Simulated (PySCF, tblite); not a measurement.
**C5H9BCl2: geometry, infrared bands and NMR shifts**

Aim: predict the infrared bands and NMR shifts of C5H9BCl2 (`C/C=C\[C@@H](C)B(Cl)Cl`).

Programs: tblite 0.8.0 and PySCF 2.14.0, with density-fitted response routines of our own. Each step states its level of theory. These are calculated values for one molecule in the gas phase, unless marked as measured. Atoms are numbered from 0 throughout.

## Step 1: Starting geometry

17 atoms, charge 0, multiplicity 1; geometry from: force field or distance geometry start.

Bonds of the start (Å): C0–C1 1.50, C1–C2 1.30, C2–C3 1.44, C3–C4 1.47, C3–B5 1.61, B5–Cl6 1.86, B5–Cl7 1.84, C0–H8 1.10, C0–H9 1.12, C0–H10 1.10, C1–H11 1.10, C2–H12 1.11, C3–H13 1.13, C4–H14 1.12, C4–H15 1.12, C4–H16 1.13.

## Step 2: Geometry optimisation with GFN2-xTB

Job settings and geometry (Å):

```
{"job": {"kind": "relax", "xc": "GFN2-xTB", "basis": "xTB"}, "charge": 0, "multiplicity": 1}
C      2.069500    -0.261300     0.384400
C      1.429900     0.861600    -0.379800
C      0.178300     0.835000    -0.715700
C     -0.764000    -0.215000    -0.442200
C     -0.700200    -1.094900     0.734600
B     -2.211900     0.491000    -0.377200
Cl    -2.734400     1.451100     1.128600
Cl    -2.928300     1.033700    -1.981100
H      1.964200    -0.191100     1.480800
H      3.167500    -0.097400     0.242700
H      1.910300    -1.257600    -0.048200
H      2.047900     1.727300    -0.645900
H     -0.196200     1.726100    -1.270200
H     -0.834600    -0.859000    -1.363800
H     -0.247900    -2.104200     0.562300
H     -0.389100    -0.644900     1.713500
H     -1.767900    -1.388700     0.967100
```

Launch:

```bash
$ OMP_NUM_THREADS=1 python probes_run.py task.json out
```

The driver reads the jobs from task.json and runs them one after another.

Output:

```text
step      E/eV     max force
  0    -696.96487    3.836
  1    -697.54836    1.921
  2    -697.77840    1.473
  3    -697.89664    1.144
  4    -697.95356    0.707
  5    -697.99744    0.459
  6    -698.01372    0.402
  7    -698.03094    0.308
  8    -698.04053    0.329
  9    -698.05216    0.290
 10    -698.06159    0.278
 11    -698.06851    0.207
 12    -698.07317    0.186
 13    -698.07796    0.204
 14    -698.08374    0.186
 15    -698.08990    0.196
 16    -698.09498    0.192
 17    -698.09894    0.156
 18    -698.10266    0.144
 19    -698.10618    0.125
 20    -698.10863    0.108
 21    -698.10991    0.082
 22    -698.11062    0.069
 23    -698.11120    0.058
 24    -698.11174    0.057
 25    -698.11226    0.053
 26    -698.11280    0.052
 27    -698.11340    0.060
 28    -698.11405    0.068
 29    -698.11472    0.075
 30    -698.11547    0.075
 31    -698.11636    0.073
 32    -698.11738    0.068
 33    -698.11835    0.066
 34    -698.11908    0.058
 35    -698.11962    0.055
 36    -698.12013    0.056
 37    -698.12052    0.040
 38    -698.12072    0.027
 39    -698.12083    0.022
 40    -698.12097    0.032
 41    -698.12118    0.036
 42    -698.12146    0.040
 43    -698.12173    0.042
 44    -698.12193    0.036
 45    -698.12210    0.033
 46    -698.12230    0.034
 47    -698.12250    0.036
 48    -698.12269    0.036
 49    -698.12290    0.037
 50    -698.12313    0.041
 51    -698.12342    0.045
 52    -698.12371    0.042
 53    -698.12397    0.035
 54    -698.12423    0.043
 55    -698.12457    0.051
 56    -698.12500    0.068
 57    -698.12549    0.085
 58    -698.12602    0.062
 59    -698.12645    0.035
 60    -698.12668    0.035
 61    -698.12691    0.040
 62    -698.12710    0.040
 63    -698.12726    0.026
 64    -698.12738    0.025
 65    -698.12748    0.025
 66    -698.12758    0.024
 67    -698.12768    0.022
 68    -698.12778    0.021
 69    -698.12788    0.027
 70    -698.12798    0.028
 71    -698.12811    0.031
 72    -698.12828    0.036
 73    -698.12849    0.045
 74    -698.12876    0.050
 75    -698.12911    0.064
 76    -698.12959    0.068
 77    -698.13015    0.068
 78    -698.13063    0.043
 79    -698.13094    0.048
 80    -698.13121    0.045
 81    -698.13146    0.033
 82    -698.13169    0.028
 83    -698.13182    0.030
 84    -698.13193    0.025
 85    -698.13203    0.022
 86    -698.13210    0.025
 87    -698.13219    0.026
 88    -698.13229    0.025
 89    -698.13240    0.029
 90    -698.13254    0.038
 91    -698.13272    0.045
 92    -698.13304    0.051
 93    -698.13357    0.055
 94    -698.13435    0.077
 95    -698.13521    0.080
 96    -698.13571    0.083
 97    -698.13669    0.080
 98    -698.13754    0.071
 99    -698.13882    0.084
100    -698.13989    0.066
101    -698.14102    0.105
102    -698.14197    0.107
103    -698.14310    0.121
104    -698.14467    0.103
105    -698.14872    0.128
106    -698.15191    0.112
107    -698.15334    0.328
108    -698.15863    0.249
109    -698.16366    0.188
110    -698.17462    0.338
111    -698.18643    0.459
112    -698.20424    0.358
113    -698.18129    0.937
114    -698.20670    0.752
115    -698.19443    0.649
116    -698.22676    0.371
117    -698.23536    0.381
118    -698.24399    0.242
119    -698.24964    0.363
120    -698.25664    0.229
121    -698.26302    0.186
122    -698.26574    0.187
123    -698.26888    0.123
124    -698.27189    0.171
125    -698.27506    0.161
126    -698.27733    0.108
127    -698.27930    0.126
128    -698.28167    0.167
129    -698.28493    0.195
130    -698.28801    0.215
131    -698.29093    0.206
132    -698.29362    0.133
133    -698.29583    0.134
134    -698.29742    0.110
135    -698.29879    0.094
136    -698.29980    0.082
137    -698.30064    0.053
138    -698.30117    0.064
139    -698.30160    0.050
140    -698.30197    0.051
141    -698.30240    0.062
142    -698.30283    0.070
143    -698.30357    0.070
144    -698.30435    0.070
145    -698.30526    0.082
146    -698.30648    0.102
147    -698.30796    0.111
148    -698.31027    0.095
149    -698.31210    0.098
150    -698.31473    0.111
151    -698.31644    0.109
152    -698.31644    0.115
153    -698.31828    0.071
154    -698.31888    0.089
155    -698.31991    0.076
156    -698.32102    0.076
157    -698.32198    0.075
158    -698.32290    0.100
159    -698.32373    0.081
160    -698.32467    0.064
161    -698.32598    0.095
162    -698.32704    0.098
163    -698.32841    0.128
164    -698.33004    0.096
165    -698.33144    0.116
166    -698.33314    0.072
167    -698.33464    0.085
168    -698.33584    0.077
169    -698.33628    0.167
170    -698.33778    0.063
171    -698.33897    0.084
172    -698.34044    0.102
173    -698.34158    0.106
174    -698.34270    0.081
175    -698.34319    0.088
176    -698.34428    0.063
177    -698.34473    0.041
178    -698.34527    0.037
179    -698.34587    0.051
180    -698.34621    0.047
181    -698.34649    0.048
182    -698.34671    0.031
183    -698.34690    0.040
184    -698.34691    0.041
185    -698.34712    0.031
186    -698.34723    0.036
187    -698.34739    0.033
188    -698.34752    0.023
189    -698.34766    0.022
190    -698.34785    0.025
191    -698.34802    0.029
192    -698.34820    0.039
193    -698.34839    0.047
194    -698.34857    0.043
195    -698.34873    0.040
196    -698.34887    0.030
197    -698.34900    0.025
198    -698.34914    0.023
199    -698.34925    0.021
200    -698.34933    0.020
201    -698.34940    0.016
202    -698.34944    0.016
203    -698.34948    0.015
204    -698.34952    0.020
205    -698.34957    0.020
206    -698.34963    0.018
207    -698.34969    0.018
208    -698.34976    0.024
209    -698.34983    0.025
210    -698.34992    0.025
211    -698.35002    0.027
212    -698.35014    0.026
213    -698.35027    0.031
214    -698.35044    0.041
215    -698.35065    0.041
216    -698.35093    0.044
217    -698.35123    0.052
218    -698.35151    0.064
219    -698.35170    0.060
220    -698.35197    0.042
221    -698.35229    0.038
222    -698.35262    0.051
223    -698.35299    0.067
224    -698.35354    0.079
225    -698.35439    0.086
226    -698.35375    0.166
227    -698.35540    0.172
228    -698.35671    0.052
229    -698.35767    0.055
230    -698.35859    0.193
231    -698.35979    0.066
232    -698.36052    0.052
233    -698.36140    0.086
234    -698.36175    0.064
235    -698.36220    0.044
236    -698.36283    0.056
237    -698.36318    0.055
238    -698.36354    0.064
239    -698.36405    0.053
240    -698.36464    0.077
241    -698.36573    0.093
242    -698.36679    0.173
243    -698.36860    0.161
244    -698.36974    0.219
245    -698.37181    0.070
246    -698.37299    0.106
247    -698.37375    0.292
248    -698.37599    0.080
249    -698.37763    0.052
250    -698.37807    0.297
251    -698.38023    0.077
252    -698.38142    0.065
253    -698.38158    0.284
254    -698.38350    0.036
255    -698.38431    0.049
256    -698.38426    0.241
257    -698.38578    0.024
258    -698.38618    0.031
259    -698.38611    0.106
260    -698.38664    0.024
261    -698.38671    0.024
262    -698.38682    0.025
263    -698.38686    0.019
264    -698.38691    0.015
265    -698.38696    0.016
266    -698.38701    0.015
267    -698.38705    0.015
268    -698.38709    0.012
269    -698.38711    0.009
```

Step by step: (not every step is listed)

| step | energy from step 0 (eV) | largest force (eV/Å) |
| --- | --- | --- |
| 0 | 0.0000 | 3.8355 |
| 1 | -0.5835 | 1.9207 |
| 2 | -0.8135 | 1.4725 |
| 3 | -0.9318 | 1.1436 |
| 4 | -0.9887 | 0.7069 |
| 5 | -1.0326 | 0.4587 |
| 6 | -1.0489 | 0.4024 |
| 7 | -1.0661 | 0.3079 |
| 8 | -1.0757 | 0.3288 |
| 33 | -1.1535 | 0.0658 |
| 58 | -1.1612 | 0.0620 |
| 83 | -1.1669 | 0.0297 |
| 108 | -1.1938 | 0.2487 |
| 133 | -1.3310 | 0.1335 |
| 158 | -1.3580 | 0.1003 |
| 183 | -1.3820 | 0.0399 |
| 208 | -1.3849 | 0.0236 |
| 233 | -1.3965 | 0.0863 |
| 258 | -1.4213 | 0.0309 |
| 264 | -1.4220 | 0.0154 |
| 265 | -1.4221 | 0.0162 |
| 266 | -1.4221 | 0.0153 |
| 267 | -1.4222 | 0.0150 |
| 268 | -1.4222 | 0.0122 |
| 269 | -1.4222 | 0.0087 |

Distances of close pairs at the start and the end, largest changes first:

| bond | before (Å) | after (Å) | change (Å) |
| --- | --- | --- | --- |
| B5–Cl6 | 1.861 | 1.718 | -0.143 |
| B5–Cl7 | 1.839 | 1.720 | -0.118 |
| C2–C3 | 1.437 | 1.515 | +0.078 |
| C3–C4 | 1.471 | 1.533 | +0.062 |
| C4–H16 | 1.132 | 1.087 | -0.044 |
| C4–H15 | 1.121 | 1.087 | -0.034 |
| C2–H12 | 1.114 | 1.081 | -0.033 |
| C3–H13 | 1.127 | 1.093 | -0.033 |

The next job starts from the end point, and lists it.

## Step 3: Infrared spectrum with GFN2-xTB

Job settings and geometry (Å):

```
{"job": {"kind": "ir", "xc": "GFN2-xTB", "basis": "xTB"}, "charge": 0, "multiplicity": 1}
C      2.193984    -0.003036    -0.897356
C      1.506006     0.823373     0.137713
C      0.270876     0.652841     0.589356
C     -0.704546    -0.422768     0.158061
C     -1.561329    -0.864861     1.349757
B     -1.508705     0.268446    -1.035221
Cl    -2.895443     1.235260    -0.731644
Cl    -0.926782     0.170773    -2.651001
H      3.268475    -0.004995    -0.729961
H      2.008040     0.412708    -1.888087
H      1.834279    -1.029389    -0.898172
H      2.089039     1.644614     0.533834
H     -0.127196     1.339449     1.323506
H     -0.136116    -1.284726    -0.201928
H     -0.924808    -1.235933     2.149567
H     -2.148760    -0.032499     1.729441
H     -2.244012    -1.657225     1.052226
```

Output:

```text
mode    cm-1     km/mol
  1      25.8      0.04
  2      36.8      0.28
  3      68.5      0.73
  4     104.6      1.55
  5     156.5      1.36
  6     202.2      0.73
  7     221.3      0.52
  8     232.6      3.90
  9     273.7      0.53
 10     385.7      1.05
 11     425.7      1.86
 12     462.8     21.11
 13     530.9      7.47
 14     600.9      5.26
 15     740.5     65.94
 16     762.0     91.91
 17     900.5      9.69
 18     922.1     14.75
 19     942.8     94.77
 20    1003.1     25.02
 21    1036.4      2.65
 22    1045.2      8.73
 23    1073.2      8.86
 24    1104.0     11.40
 25    1135.3      7.55
 26    1199.7     16.68
 27    1266.2      0.24
 28    1285.3      4.47
 29    1352.3     16.54
 30    1406.2      7.07
 31    1411.2      9.31
 32    1475.8      9.16
 33    1481.6      8.33
 34    1498.4      6.62
 35    1499.3      6.19
 36    1709.0      6.71
 37    2950.1     18.23
 38    2996.4     20.35
 39    3031.6     10.56
 40    3035.0     30.38
 41    3037.4     25.32
 42    3038.5     26.03
 43    3043.6     15.54
 44    3053.2     30.85
 45    3071.1     54.88
```

The strongest bands and the atoms that carry them (share of the mass-weighted mode):

| cm⁻¹ | km/mol | atoms |
| --- | --- | --- |
| 740 | 65.9 | H11 33 %, H12 20 %, B5 20 % |
| 762 | 91.9 | B5 64 % |
| 943 | 94.8 | B5 36 %, H14 16 %, C3 14 % |
| 3035 | 30.4 | H14 69 %, H16 22 % |
| 3037 | 25.3 | H8 86 % |
| 3038 | 26.0 | H16 53 %, H15 24 %, H14 15 % |
| 3053 | 30.9 | H11 64 %, H12 20 % |
| 3071 | 54.9 | H12 71 %, H11 19 % |

## Step 4: NMR shieldings: PBE0/pcSseg-1

The job, as its differences from that of step 3:

```diff
@@ -1,2 +1,2 @@
-{"job": {"kind": "ir", "xc": "GFN2-xTB", "basis": "xTB"}, "charge": 0, "multiplicity": 1}
+{"job": {"kind": "nmr", "xc": "PBE0", "basis": "pcSseg-1"}, "charge": 0, "multiplicity": 1}
 C      2.193984    -0.003036    -0.897356
```

Method: GIAO PBE0/pcSseg-1 NMR shielding, non-relativistic, gas phase.

Output:

```text
coarse grid: 15344 points
cycle   1  E = -1140.5297356266  dE =  9.100e-01  |g| = 4.257e-01  |ddm| = 3.647e+00
cycle   2  E = -1140.5244267770  dE =  5.309e-03  |g| = 4.640e-01  |ddm| = 7.892e-01
cycle   3  E = -1140.5800793658  dE = -5.565e-02  |g| = 4.738e-02  |ddm| = 4.192e-01
cycle   4  E = -1140.5805093319  dE = -4.300e-04  |g| = 2.676e-02  |ddm| = 7.570e-02
cycle   5  E = -1140.5806786016  dE = -1.693e-04  |g| = 9.640e-03  |ddm| = 3.203e-02
cycle   6  E = -1140.5807006795  dE = -2.208e-05  |g| = 2.462e-03  |ddm| = 1.041e-02
cycle   7  E = -1140.5807019797  dE = -1.300e-06  |g| = 8.866e-04  |ddm| = 2.506e-03
final grid: 139088 points
cycle   8  E = -1140.6247160838  dE = -4.756e-05  |g| = 8.728e-03  |ddm| = 3.200e-02
cycle   9  E = -1140.6247110299  dE =  5.054e-06  |g| = 9.544e-03  |ddm| = 1.602e-02
cycle  10  E = -1140.6247348080  dE = -2.378e-05  |g| = 9.594e-04  |ddm| = 9.042e-03
cycle  11  E = -1140.6247349612  dE = -1.533e-07  |g| = 3.251e-04  |ddm| = 1.184e-03
cycle  12  E = -1140.6247349873  dE = -2.601e-08  |g| = 9.904e-05  |ddm| = 3.637e-04
cycle  13  E = -1140.6247349895  dE = -2.234e-09  |g| = 3.380e-05  |ddm| = 1.042e-04
cycle  14  E = -1140.6247349898  dE = -2.744e-10  |g| = 8.073e-06  |ddm| = 3.347e-05
converged SCF energy = -1140.6247349898

GIAO shielding tensors (ppm)
atom      isotropic    diamagn.    paramagn.     s11        s22        s33       span
  0 C      169.157     249.408     -80.251    154.905    171.344    181.224     26.319
  1 C       48.785     255.447    -206.662    -64.428     51.115    159.667    224.096
  2 C       50.228     258.909    -208.681    -54.873     71.522    134.034    188.907
  3 C      147.884     248.777    -100.892    121.805    150.580    171.268     49.463
  4 C      167.686     245.066     -77.380    158.187    159.412    185.460     27.273
  5 B       42.278     191.721    -149.442      4.505     38.012     84.317     79.812
  6 Cl     708.483    1147.914    -439.431    426.885    745.475    953.089    526.204
  7 Cl     685.906    1148.618    -462.712    438.317    749.006    870.394    432.076
  8 H       29.935      28.306       1.629     25.500     27.518     36.787     11.287
  9 H       29.684      29.831      -0.148     24.519     29.660     34.872     10.353
 10 H       29.692      31.709      -2.018     25.927     30.422     32.726      6.799
 11 H       25.634      31.505      -5.871     22.805     25.496     28.601      5.796
 12 H       26.514      33.848      -7.334     24.110     25.611     29.821      5.711
 13 H       28.865      33.399      -4.533     25.361     29.408     31.827      6.467
 14 H       30.605      29.513       1.092     25.830     28.413     37.572     11.742
 15 H       30.130      30.058       0.072     25.785     30.151     34.455      8.670
 16 H       30.539      28.707       1.832     26.331     27.806     37.481     11.150
```

It took 65 s on 1 thread of Arm Neoverse N1, shared host; peak memory 0.86 GiB.

The references, computed at this level on geometries of the same kind, shield at (ppm): 1H TMS 31.72, 13C TMS 186.9, 11B BF3·OEt2 100.1, 35Cl HCl 950. Their shielding less the atom's gives the shift. The references are single molecules in the gas phase. Atoms listed in one row are averaged.

| atoms | environment | σ (ppm) | δ (ppm) | δ scaled to CDCl3 |
| --- | --- | --- | --- | --- |
| C1 | alkene CH | 48.8 | 138.1 | 132.9 |
| C2 | alkene CH | 50.2 | 136.7 | 131.5 |
| C3 | allylic sp3 CH bonded to B | 147.9 | 39.0 | 36.2 |
| C4 | methyl carbon | 167.7 | 19.2 | 16.9 |
| C0 | allylic methyl carbon | 169.2 | 17.8 | 15.4 |
| H11 | hydrogen on an alkene CH | 25.63 | 6.08 | 5.84 |
| H12 | hydrogen on an alkene CH | 26.51 | 5.20 | 5.01 |
| H13 | hydrogen on an allylic sp3 CH bonded to B | 28.87 | 2.85 | 2.79 |
| H8, H9, H10 | hydrogen on an allylic methyl carbon | 29.77 | 1.95 | 1.94 |
| H14, H15, H16 | hydrogen on a methyl carbon | 30.42 | 1.29 | 1.32 |
| B5 | boron bonded to C, 2 Cl | 42.3 | 57.8 | – |
| Cl6, Cl7 | chlorine bonded to B | 697 | 253 | – |

The scaled column applies a straight-line fit of computed shieldings to shifts measured in CDCl3, with any fitted terms for Cl, Br or S neighbours (root-mean-square error 0.16 ppm for H, 1.9 ppm for C).

Charges from the same density, by scheme (e):

| atoms | Mulliken | IAO | Hirshfeld | ESP fit |
| --- | --- | --- | --- | --- |
| C0 | -0.23 | -0.43 | -0.12 | -0.56 |
| C1 | -0.19 | -0.14 | -0.04 | 0.19 |
| C2 | -0.18 | -0.15 | -0.05 | -0.60 |
| C3 | -0.44 | -0.25 | -0.10 | 0.57 |
| C4 | -0.20 | -0.41 | -0.12 | -0.53 |
| B5 | 0.50 | 0.14 | 0.17 | 0.02 |
| Cl6, Cl7 | -0.17 | -0.04 | -0.05 | -0.09 |

Mayer bond orders: C0–C1 1.07, C1–C2 1.93, C2–C3 0.97, C3–C4 1.05, C3–B5 0.94, B5–Cl6 1.17, B5–Cl7 1.17.

## Step 5: Outcome

| quantity | value |
| --- | --- |
| strongest single infrared mode (GFN2-xTB) | 943 cm⁻¹, 95 km/mol |
| zero-point energy (GFN2-xTB) | 81.8 kcal/mol |
| 13C shifts against TMS (PBE0/pcSseg-1) | 138.1, 136.7, 39.0, 19.2, 17.8 ppm |
| 1H shifts against TMS (PBE0/pcSseg-1, means over atoms taken as alike) | 6.08, 5.20, 2.85, 1.95, 1.29 ppm |
| 11B shifts against BF3·OEt2 (PBE0/pcSseg-1) | 57.8 ppm |
| 35Cl shifts against HCl (PBE0/pcSseg-1, means over atoms taken as alike) | 253 ppm |

What this shows: Relaxing lowered the energy by 1.422 eV in 269 steps; the close pair that moved most is B5–Cl6, from 1.861 to 1.718 Å. All 45 modes are real, so the xTB geometry is a minimum. The strongest single mode, at 943 cm⁻¹, has its largest shares on B5, H14 and C3 (the list is cut at 3 atoms). Unscaled tight-binding wavenumbers are off by several per cent, some by more. Its intensities can rank the bands wrongly. At PBE0/pcSseg-1: Shielding is most anisotropic at Cl6, Cl7 (span 479 ppm, paramagnetic term -451 ppm).
